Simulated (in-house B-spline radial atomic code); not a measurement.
# Sg⁴⁰⁺: excited configurations in jj coupling

Aim: the energies of several excited configurations of Sg⁴⁰⁺ above a reference configuration, each from its own self-consistent run.

The numbers are computed with in-house B-spline radial atomic code version 1 (Dirac-Hartree-Fock, average of configuration, Fermi nucleus, basis-set limit), except any that are marked as measured or tabulated.

**1. The system**

```
element       : seaborgium (Z = 106)
charge        : +40
electrons     : 66
configuration : 1s2 2s2 2p6 3s2 3p6 3d10 4s2 4p6 4d10 4f14 5s2 5p-2 5p+2
Hamiltonian   : Dirac-Coulomb
nucleus       : Fermi, rms radius 5.967 fm
```

In configurations, a minus sign after the shell means j = l − 1/2 and a plus sign j = l + 1/2; the count of electrons follows.

The configuration is taken from the isoelectronic series, and need not be the lowest at this charge.

Settings of the run:

```ini
Z = 106
electrons = 66.0
configuration = 1s2 2s2 2p6 3s2 3p6 3d10 4s2 4p6 4d10 4f14 5s2 5p-2 5p+2
hamiltonian = dirac
method = hf
spin_polarised = False
nucleus = fermi
rms_radius = 5.966643181944908
mass_number = 269
atomic_mass = 269.128495
speed_of_light = 137.035999084
```

From the earlier run of the reference: total energy -39921.102601 hartree. Levels, eight at most:

| orbital | occupation | energy (eV) | <r> (bohr) |
| --- | --- | --- | --- |
| 4p3/2 | 4 | -3035.23 | 0.2849 |
| 4d3/2 | 4 | -2687.22 | 0.2763 |
| 4d5/2 | 6 | -2590.39 | 0.2866 |
| 4f5/2 | 6 | -2138.79 | 0.2649 |
| 4f7/2 | 8 | -2110.68 | 0.2696 |
| 5s1/2 | 2 | -1827.65 | 0.4748 |
| 5p1/2 | 2 | -1723.24 | 0.4800 |
| 5p3/2 | 2 | -1539.32 | 0.5362 |

**2. Run with 1s2 2s2 2p6 3s2 3p6 3d10 4s2 4p6 4d10 4f-5 4f+8 5s2 5p-1 5p+3 9p-1**

Settings: those of step 1 with these lines changed.

```diff
@@ -2,3 +2,3 @@
 electrons = 66.0
-configuration = 1s2 2s2 2p6 3s2 3p6 3d10 4s2 4p6 4d10 4f14 5s2 5p-2 5p+2
+configuration = 1s2 2s2 2p6 3s2 3p6 3d10 4s2 4p6 4d10 4f-5 4f+8 5s2 5p-1 5p+3 9p-1
 hamiltonian = dirac
```

Main fields of the result record, rounded:

```text
{
  "status": "converged",
  "iterations": 11,
  "energy [hartree]": {"total": -39849.9858504, "kinetic": 53979.0976697, "nuclear": -103962.976254, "coulomb": 10676.6354389, "exact_exchange": -542.742705116},
  "breit [hartree]": {"gaunt": 70.77625, "retardation": -7.250975, "frequency_dependence": -1.989521},
  "qed [hartree]": {"self_energy": 65.1, "uehling": -20.79567, "wichmann_kroll": 1.268069},
  "recoil [hartree]": 0.04252565,
  "total_with_corrections [hartree]": -39742.8351724,
  "orbitals [hartree, bohr; first row names the columns]": [
    ["name", "occ", "eps", "<r>"],
    ["1s1/2", 2.0, -6158.9603, 0.010877],
    ["2s1/2", 2.0, -1270.7363, 0.04468],
    ["2p1/2", 2.0, -1233.3221, 0.035282],
    ["2p3/2", 4.0, -940.09057, 0.047576],
    ["3s1/2", 2.0, -377.96078, 0.11729],
    ["3p1/2", 2.0, -360.59865, 0.10913],
    ["3p3/2", 4.0, -289.79135, 0.13081],
    ["3d3/2", 4.0, -263.32472, 0.11195],
    ["3d5/2", 6.0, -250.57762, 0.11808],
    ["4s1/2", 2.0, -142.72588, 0.24991],
    ["4p1/2", 2.0, -134.37893, 0.24622],
    ["4p3/2", 4.0, -113.96486, 0.28359],
    ["4d3/2", 4.0, -101.02196, 0.27479],
    ["4d5/2", 6.0, -97.602957, 0.28496],
    ["4f5/2", 5.0, -81.077505, 0.26261],
    ["4f7/2", 8.0, -80.100306, 0.26731],
    ["5s1/2", 2.0, -68.772357, 0.47131],
    ["5p1/2", 1.0, -64.956761, 0.47607],
    ["5p3/2", 3.0, -57.993521, 0.5309],
    ["9p1/2", 1.0, -14.197887, 2.1603]
  ],
  "sum_r [bohr^k]": {"-1": 981.2914, "1": 16.06301, "2": 9.810797},
  "energy_minus_base [hartree]": 71.1167507,
  "energy_minus_base_with_corrections [hartree]": 71.025405
}
```

It took 2.1 s on 1 thread, shared host.

energy_minus_base is the energy less that of the reference run.

**3. Configuration 1s2 2s2 2p6 3s2 3p6 3d10 4s2 4p6 4d10 4f14 5s2 5p+4**

Settings: those of step 2 with these lines changed.

```diff
@@ -2,3 +2,3 @@
 electrons = 66.0
-configuration = 1s2 2s2 2p6 3s2 3p6 3d10 4s2 4p6 4d10 4f-5 4f+8 5s2 5p-1 5p+3 9p-1
+configuration = 1s2 2s2 2p6 3s2 3p6 3d10 4s2 4p6 4d10 4f14 5s2 5p+4
 hamiltonian = dirac
```

Results of the run:

```text
{
  "status": "converged",
  "iterations": 9,
  "energy [hartree]": {"total": -39907.5789044, "kinetic": 54008.4181198, "nuclear": -104196.654793, "coulomb": 10830.9746586, "exact_exchange": -550.31689023},
  "breit [hartree]": {"gaunt": 70.74969, "retardation": -7.253242, "frequency_dependence": -2.001835},
  "qed [hartree]": {"self_energy": 65.07405, "uehling": -20.78259, "wichmann_kroll": 1.267173},
  "recoil [hartree]": 0.04261168,
  "total_with_corrections [hartree]": -39800.4830439,
  "orbitals [hartree, bohr; first row names the columns]": [
    ["name", "occ", "eps", "<r>"],
    ["1s1/2", 2.0, -6156.5966, 0.010877],
    ["2s1/2", 2.0, -1268.157, 0.044678],
    ["2p1/2", 2.0, -1230.7287, 0.035281],
    ["2p3/2", 4.0, -937.5096, 0.047571],
    ["3s1/2", 2.0, -375.31785, 0.1173],
    ["3p1/2", 2.0, -357.9401, 0.10917],
    ["3p3/2", 4.0, -287.1735, 0.13084],
    ["3d3/2", 4.0, -260.75197, 0.11203],
    ["3d5/2", 6.0, -247.91357, 0.11812],
    ["4s1/2", 2.0, -140.52594, 0.25049],
    ["4p1/2", 2.0, -132.15436, 0.24698],
    ["4p3/2", 4.0, -111.91579, 0.28424],
    ["4d3/2", 4.0, -99.028447, 0.27587],
    ["4d5/2", 6.0, -95.530265, 0.28643],
    ["4f5/2", 6.0, -78.900552, 0.26448],
    ["4f7/2", 8.0, -77.89839, 0.26941],
    ["5s1/2", 2.0, -67.302403, 0.47504],
    ["5p3/2", 4.0, -56.676164, 0.53594]
  ],
  "sum_r [bohr^k]": {"-1": 983.4956, "1": 14.29507, "2": 4.812026},
  "energy_minus_base [hartree]": 13.5236967,
  "energy_minus_base_with_corrections [hartree]": 13.3775334
}
```

Wall time 0.74 s (1 thread, shared host).

**4. Configuration 1s2 2s2 2p6 3s2 3p6 3d10 4s2 4p6 4d10 4f14 5s2 5p-1 5p+3**

Settings: those of step 3 with these lines changed.

```diff
@@ -2,3 +2,3 @@
 electrons = 66.0
-configuration = 1s2 2s2 2p6 3s2 3p6 3d10 4s2 4p6 4d10 4f14 5s2 5p+4
+configuration = 1s2 2s2 2p6 3s2 3p6 3d10 4s2 4p6 4d10 4f14 5s2 5p-1 5p+3
 hamiltonian = dirac
```

Results of the run:

```text
{
  "status": "converged",
  "iterations": 9,
  "energy [hartree]": {"total": -39914.4064126, "kinetic": 54037.1456198, "nuclear": -104243.486854, "coulomb": 10840.8718115, "exact_exchange": -548.936989803},
  "breit [hartree]": {"gaunt": 70.80878, "retardation": -7.253018, "frequency_dependence": -1.987881},
  "qed [hartree]": {"self_energy": 65.0817, "uehling": -20.7914, "wichmann_kroll": 1.267801},
  "recoil [hartree]": 0.0425195,
  "total_with_corrections [hartree]": -39807.2379131,
  "orbitals [hartree, bohr; first row names the columns]": [
    ["name", "occ", "eps", "<r>"],
    ["1s1/2", 2.0, -6156.2595, 0.010877],
    ["2s1/2", 2.0, -1267.9308, 0.044679],
    ["2p1/2", 2.0, -1230.5383, 0.03528],
    ["2p3/2", 4.0, -937.27632, 0.047573],
    ["3s1/2", 2.0, -375.12002, 0.11731],
    ["3p1/2", 2.0, -357.7864, 0.10916],
    ["3p3/2", 4.0, -286.96679, 0.13086],
    ["3d3/2", 4.0, -260.5688, 0.11203],
    ["3d5/2", 6.0, -247.71736, 0.11812],
    ["4s1/2", 2.0, -140.34919, 0.25057],
    ["4p1/2", 2.0, -132.05113, 0.24695],
    ["4p3/2", 4.0, -111.72872, 0.28473],
    ["4d3/2", 4.0, -98.890505, 0.27609],
    ["4d5/2", 6.0, -95.362276, 0.28654],
    ["4f5/2", 6.0, -78.749399, 0.26468],
    ["4f7/2", 8.0, -77.731812, 0.26953],
    ["5s1/2", 2.0, -67.233345, 0.47495],
    ["5p1/2", 1.0, -63.513034, 0.47939],
    ["5p3/2", 3.0, -56.62257, 0.5359]
  ],
  "sum_r [bohr^k]": {"-1": 983.9376, "1": 14.24406, "2": 4.75289},
  "energy_minus_base [hartree]": 6.6961885,
  "energy_minus_base_with_corrections [hartree]": 6.62266421
}
```

Run time: 0.81 s. Hardware: 1 thread, shared host.

**5. All configurations in order**

| net move | configuration | energy above the reference (eV) | with Breit, QED, recoil (eV) | largest <r> (bohr) |
| --- | --- | --- | --- | --- |
| 5p1/2 → 5p3/2 | 1s2 2s2 2p6 3s2 3p6 3d10 4s2 4p6 4d10 4f14 5s2 5p-1 5p+3 | 182.21 | 180.21 | 0.536 |
| 2×5p1/2 → 2×5p3/2 | 1s2 2s2 2p6 3s2 3p6 3d10 4s2 4p6 4d10 4f14 5s2 5p+4 | 368.00 | 364.02 | 0.536 |
| 4f5/2, 5p1/2 → 5p3/2, 9p1/2 | 1s2 2s2 2p6 3s2 3p6 3d10 4s2 4p6 4d10 4f-5 4f+8 5s2 5p-1 5p+3 9p-1 | 1935.19 | 1932.70 | 2.16 |

At the bottom stands 5p1/2 → 5p3/2 (182.21 eV), at the top 4f5/2, 5p1/2 → 5p3/2, 9p1/2 (1935.19 eV). Koopmans' estimate of the ionisation threshold is 1539.32 eV; 1 configuration exceeds it by over 2 % and could autoionise. Two partly filled shells share a symmetry and can mix in the average, which may lower the energy, for: 4f5/2, 5p1/2 → 5p3/2, 9p1/2. These are averages over configurations, without correlation, not spectroscopic levels.
